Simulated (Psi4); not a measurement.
**TiF4 (SMILES [F][Ti]([F])([F])[F]) at SVWN5/def2-SVP**

What is the energy change on altering one bond length of TiF4 at SVWN5/def2-SVP? 

The results are computed with Psi4 1.11.

8 further runs of the same task are left out: 8 that didn't finish.

**1. The structure to begin with**

TiF4: 5 atoms, total charge 0, spin state singlet. SMILES: `[F][Ti]([F])([F])[F]`. The coordinates come from a PBE0-D4/def2-TZVP relaxation.

Bond lengths: F1–Ti2 1.740 Å, Ti2–F3 1.740 Å, Ti2–F4 1.740 Å, Ti2–F5 1.740 Å. Angles: F1–Ti2–F3 109.5°, F1–Ti2–F4 109.5°, F1–Ti2–F5 109.5°, F3–Ti2–F4 109.5°, F3–Ti2–F5 109.5°, F4–Ti2–F5 109.5°.

**2. The energy at SVWN5/def2-SVP**

Contents of job.in:

```
memory 2200 MB

molecule molecule1 {
  0 1
  F
  Ti 1 1.739525
  F 2 1.739531 1 109.46771
  F 2 1.739519 1 109.47046 3 -120.00217
  F 2 1.739518 4 109.4615 1 119.9992
  symmetry c1
  no_reorient
  no_com
}

set {
  basis                def2-SVP
  reference            rks
  puream               true
  e_convergence        1e-09
  d_convergence        1e-08
  scf_type             pk
  dft_radial_points    99
  dft_spherical_points 590
}

energy_value, wavefunction = energy('scf', dft_functional={"name": "SVWN5", "x_functionals": {"LDA_X": {}}, "c_functionals": {"LDA_C_VWN": {}}}, return_wfn=True)
oeprop(wavefunction, 'LOWDIN_CHARGES', 'WIBERG_LOWDIN_INDICES', 'MAYER_INDICES', title='SCF')
print_variables()
```

The run is started by

```console
$ psi4 job.in job.out -n 1
```

job.out:

```text
Psi4 1.11 release

   => Loading Basis Set <=

    Name: DEF2-SVP
    Role: ORBITAL
    Keyword: BASIS

         ---------------------------------------------------------
                                   SCF
                              RKS Reference
                        1 Threads,   2098 MiB Core
         ---------------------------------------------------------

  ==> Geometry <==

    Molecular point group: c1
    Full point group: C1

    Geometry (in Angstrom), charge = 0, multiplicity = 1:

       Center              X                  Y                   Z               Mass
    ------------   -----------------  -----------------  -----------------  -----------------
         F            0.000018767833    -0.000026112347    -1.739526027288    18.998403162730
         TI           0.000018767833    -0.000026112347    -0.000001027288    47.947941980000
         F            0.000018767833    -1.640107192438     0.579742149204    18.998403162730
         F           -1.420268156208     0.820048649066     0.579816866928    18.998403162730
         F            1.420183254509     0.820150557747     0.579969603814    18.998403162730

  Running in c1 symmetry.

  Rotational constants: A =      0.10997  B =      0.10996  C =      0.10996 [cm^-1]
  Rotational constants: A =   3296.91417  B =   3296.57952  C =   3296.41197 [MHz]
  Nuclear repulsion =  331.469194435593749

  Charge       = 0
  Multiplicity = 1
  Electrons    = 58
  Nalpha       = 29
  Nbeta        = 29

  ==> Algorithm <==

  SCF Algorithm Type is PK.
  DIIS enabled.
  MOM disabled.
  Fractional occupation disabled.
  Guess Type is SAD.
  Energy threshold   = 1.00e-09
  Density threshold  = 1.00e-08
  Integral threshold = 1.00e-12

  ==> Primary Basis <==

  Basis Set: DEF2-SVP
    Blend: DEF2-SVP
    Number of shells: 35
    Number of basis functions: 87
    Number of Cartesian functions: 96
    Spherical Harmonics?: true
    Max angular momentum: 3

  ==> DFT Potential <==

   => LibXC <=

    Version 7.1.2

   => Composite Functional: SVWN5 <=

    Slater exchange
    Vosko, Wilk & Nusair (VWN5)

    Deriv               =              1
    GGA                 =          FALSE
    Meta                =          FALSE

    Exchange Hybrid     =          FALSE
    MP2 Hybrid          =          FALSE

   => Exchange Functionals <=

    1.0000         XC_LDA_X

   => Correlation Functionals <=

    1.0000     XC_LDA_C_VWN

   => LibXC Density Thresholds  <==

    XC_LDA_C_VWN:  1.00E-15
    XC_LDA_X:  1.00E-15

   => Molecular Quadrature <=

    Radial Scheme          =       TREUTLER
    Pruning Scheme         =           NONE
    Nuclear Scheme         =       TREUTLER

    Blocking Scheme        =         OCTREE
    BS radius alpha        =              1
    Pruning alpha          =              1
    Radial Points          =             99
    Spherical Points       =            590
    Total Points           =         283462
    Total Blocks           =           2146
    Max Points             =            256
    Max Functions          =             84
    Weights Tolerance      =       1.00E-15

  ==> Integral Setup <==

  Using in-core PK algorithm.
   Calculation information:
      Number of atoms:                   5
      Number of AO shells:              35
      Number of primitives:             77
      Number of atomic orbitals:        96
      Number of basis functions:        87

      Integral cutoff                 1.00e-12
      Number of threads:                 1

  Performing in-core PK
  Using 14657412 doubles for integral storage.
  We computed 163725 shell quartets total.
  Whereas there are 198765 unique shell quartets.

  ==> DiskJK: Disk-Based J/K Matrices <==

    J tasked:                  Yes
    K tasked:                   No
    wK tasked:                  No
    Memory [MiB]:             1452
    Schwarz Cutoff:          1E-12

  Cached 100.0% of DFT collocation blocks in 0.118 [GiB].

  Minimum eigenvalue in the overlap matrix is 3.3963296469E-02.
  Reciprocal condition number of the overlap matrix is 1.1006532060E-02.
    Using symmetric orthogonalization.

  ==> Pre-Iterations <==

  SCF Guess: Superposition of Atomic Densities via on-the-fly atomic UHF (no occupation information).

   -------------------------
    Irrep   Nso     Nmo
   -------------------------
     A         87      87
   -------------------------
    Total      87      87
   -------------------------

  ==> Iterations <==

                        Total Energy        Delta E     RMS |[F,P]|

   @RKS iter SAD: -1243.16963171693328   -1.24317e+03   0.00000e+00
   @RKS iter   1: -1243.91064006666693   -7.41008e-01   1.03543e-02 DIIS/ADIIS
   @RKS iter   2: -1232.63047305237501    1.12802e+01   6.72411e-02 DIIS/ADIIS
   @RKS iter   3: -1243.42342142462803   -1.07929e+01   1.81302e-02 DIIS/ADIIS
   @RKS iter   4: -1244.07941286023924   -6.55991e-01   6.49028e-03 DIIS/ADIIS
   @RKS iter   5: -1244.18073657271111   -1.01324e-01   2.18565e-03 DIIS/ADIIS
   @RKS iter   6: -1244.19140694496173   -1.06704e-02   8.46985e-04 DIIS/ADIIS
   @RKS iter   7: -1244.19336885151529   -1.96191e-03   1.50115e-04 DIIS/ADIIS
   @RKS iter   8: -1244.19342072343375   -5.18719e-05   8.74089e-05 DIIS
   @RKS iter   9: -1244.19344457074089   -2.38473e-05   1.03025e-05 DIIS
   @RKS iter  10: -1244.19344488586626   -3.15125e-07   3.18928e-06 DIIS
   @RKS iter  11: -1244.19344491318111   -2.73149e-08   7.99745e-07 DIIS
   @RKS iter  12: -1244.19344491489119   -1.71008e-09   2.05321e-07 DIIS
   @RKS iter  13: -1244.19344491502261   -1.31422e-10   3.14268e-08 DIIS
   @RKS iter  14: -1244.19344491502670   -4.09273e-12   2.91940e-09 DIIS
  Energy and wave function converged.

  ==> Post-Iterations <==

   Electrons on quadrature grid:
      Ntotal   =   57.9999995968 ; deviation = -4.032e-07

    Orbital Energies [Eh]
    ---------------------

    Doubly Occupied:

       1A   -177.308534     2A    -24.117569     3A    -24.117513
       4A    -24.117512     5A    -24.117510     6A    -19.536724
       7A    -16.369983     8A    -16.369982     9A    -16.369982
      10A     -2.316518    11A     -1.493484    12A     -1.493481
      13A     -1.493481    14A     -1.048242    15A     -1.033106
      16A     -1.033102    17A     -1.033099    18A     -0.439062
      19A     -0.439060    20A     -0.439055    21A     -0.427566
      22A     -0.427559    23A     -0.415522    24A     -0.394458
      25A     -0.394457    26A     -0.394456    27A     -0.378982
      28A     -0.378979    29A     -0.378978

    Virtual:

      30A     -0.149875    31A     -0.149867    32A     -0.100515
      33A     -0.100498    34A     -0.100494    35A     -0.024666
      36A      0.113362    37A      0.140047    38A      0.140055
      39A      0.140076    40A      0.547403    41A      0.547410
      42A      0.547420    43A      0.549854    44A      0.549875
      45A      0.991964    46A      1.046042    47A      1.046050
      48A      1.046057    49A      1.047805    50A      1.047820
      51A      1.047830    52A      1.171601    53A      1.171628
      54A      1.171637    55A      1.257222    56A      1.257246
      57A      1.428150    58A      1.428153    59A      1.428154
      60A      1.505380    61A      1.505400    62A      1.505423
      63A      1.543713    64A      1.585177    65A      1.585205
      66A      1.585228    67A      1.710136    68A      2.937110
      69A      2.937112    70A      2.938444    71A      2.938450
      72A      2.938451    73A      2.944726    74A      2.944729
      75A      2.944730    76A      2.990535    77A      2.990540
      78A      2.990543    79A      3.158527    80A      3.158596
      81A      3.166680    82A      3.190990    83A      3.190998
      84A      3.191034    85A      3.203201    86A      3.203220
      87A      3.203249

    Final Occupation by Irrep:
              A
    DOCC [    29 ]
    NA   [    29 ]
    NB   [    29 ]

  @RKS Final Energy: -1244.19344491502670

   => Energetics <=

    Nuclear Repulsion Energy =            331.4691944355937494
    One-Electron Energy =               -2380.8917477599566155
    Two-Electron Energy =                 884.5576198597376560
    DFT Exchange-Correlation Energy =     -79.3285114504014359
    Empirical Dispersion Energy =           0.0000000000000000
    VV10 Nonlocal Energy =                  0.0000000000000000
    Total Energy =                      -1244.1934449150267028

Computation Completed

Properties will be evaluated at   0.000000,   0.000000,   0.000000 [a0]

Properties computed using the SCF density matrix

 Multipole Moments:

 ------------------------------------------------------------------------------------
     Multipole            Electronic (a.u.)      Nuclear  (a.u.)        Total (a.u.)
 ------------------------------------------------------------------------------------

 L = 1.  Multiply by 2.5417464519 to convert [e a0] to [Debye]
 Dipole X            :          0.0000983           -0.0000253            0.0000730
 Dipole Y            :         -0.0001171            0.0000352           -0.0000819
 Dipole Z            :         -0.0000021            0.0000014           -0.0000007
 Magnitude           :                                                    0.0001097

 ------------------------------------------------------------------------------------

	total time  =          5 seconds =       0.08 minutes

Properties will be evaluated at   0.000000,   0.000000,   0.000000 [a0]

Properties computed using the SCF density matrix

  Lowdin Charges: (a.u.)
   Center  Symbol    Alpha    Beta     Spin     Total
       1     F     4.53443  4.53443  0.00000 -0.06885
       2    TI    10.86229 10.86229  0.00000  0.27542
       3     F     4.53443  4.53443  0.00000 -0.06886
       4     F     4.53442  4.53442  0.00000 -0.06885
       5     F     4.53442  4.53442  0.00000 -0.06885

  Total alpha = 29.00000, Total beta = 29.00000, Total charge =  0.00000

  Mayer Bond Indices:

  Irrep: 1 Size: 5 x 5

                 1                   2                   3                   4                   5

    1     0.00000000000000     1.15243054670649     0.02983321857866     0.02983616458460     0.02983637135146
    2     1.15243054670649     0.00000000000000     1.15241797047382     1.15243466655063     1.15243239023132
    3     0.02983321857866     1.15241797047382     0.00000000000000     0.02983601579357     0.02983553354238
    4     0.02983616458460     1.15243466655063     0.02983601579357     0.00000000000000     0.02983441576833
    5     0.02983637135146     1.15243239023132     0.02983553354238     0.02983441576833     0.00000000000000

  Atomic Valences:

 #  #
 Irrep: 1
      1:    1.241936301221222
      2:    4.609715573962260
      3:    1.241922738388433
      4:    1.241941262697128
      5:    1.241938710893495

  Wiberg Bond Indices using Orthogonal Lowdin Orbitals:

  Irrep: 1 Size: 5 x 5

                 1                   2                   3                   4                   5

    1     0.00000000000000     1.61440234924699     0.04001256067567     0.04001524038252     0.04001418615448
    2     1.61440234924699     0.00000000000000     1.61438704505405     1.61441282361401     1.61441267942500
    3     0.04001256067567     1.61438704505405     0.00000000000000     0.04001395870450     0.04001299777699
    4     0.04001524038252     1.61441282361401     0.04001395870450     0.00000000000000     0.04001538509322
    5     0.04001418615448     1.61441267942500     0.04001299777699     0.04001538509322     0.00000000000000

  Atomic Valences:

 #  #
 Irrep: 1
      1:    1.734444336459659
      2:    6.457614897340051
      3:    1.734426562211221
      4:    1.734457407794251
      5:    1.734455248449694

  Variable Map:
  ----------------------------------------------------------------------------
  "CURRENT ENERGY"              =>   -1244.193444915027
  "CURRENT REFERENCE ENERGY"    =>   -1244.193444915027
  "DD SOLVATION ENERGY"         =>       0.000000000000
  "DFT FUNCTIONAL TOTAL ENERGY" =>   -1244.193444915027
  "DFT TOTAL ENERGY"            =>   -1244.193444915027
  "DFT VV10 ENERGY"             =>       0.000000000000
  "DFT XC ENERGY"               =>     -79.328511450401
  "GRID ELECTRONS ALPHA"        =>      28.999999798423
  "GRID ELECTRONS BETA"         =>      28.999999798423
  "GRID ELECTRONS TOTAL"        =>      57.999999596845
  "NUCLEAR REPULSION ENERGY"    =>     331.469194435594
  "ONE-ELECTRON ENERGY"         =>   -2380.891747759957
  "PCM POLARIZATION ENERGY"     =>       0.000000000000
  "PE ENERGY"                   =>       0.000000000000
  "SCF ITERATION ENERGY"        =>   -1244.193444915027
  "SCF ITERATIONS"              =>      14.000000000000
  "SCF TOTAL ENERGY"            =>   -1244.193444915027
  "TWO-ELECTRON ENERGY"         =>     884.557619859738
  "XC GRID RADIAL POINTS"       =>      99.000000000000
  "XC GRID SPHERICAL POINTS"    =>     590.000000000000
  "XC GRID TOTAL POINTS"        =>  283462.000000000000

  Array Variable Map:
  ----------------------------------------------------------------------------
  "CURRENT DIPOLE"              =>       0.000072999967 ... -0.000000711935 1 by 3
  "SCF DIPOLE"                  =>       0.000072999967 ... -0.000000711935 1 by 3
  "SCF TOTAL ENERGIES"          =>   -1243.169631716933 ... -1244.193444915027 1 by 15

    Psi4 run time: 0:00:05.18
```

Run time: 6.3 s. Hardware: 1 thread of Intel Xeon 6975P-C (Granite Rapids), shared host; peak memory 0.47 GiB.

(Continued in part 2 of 2.)
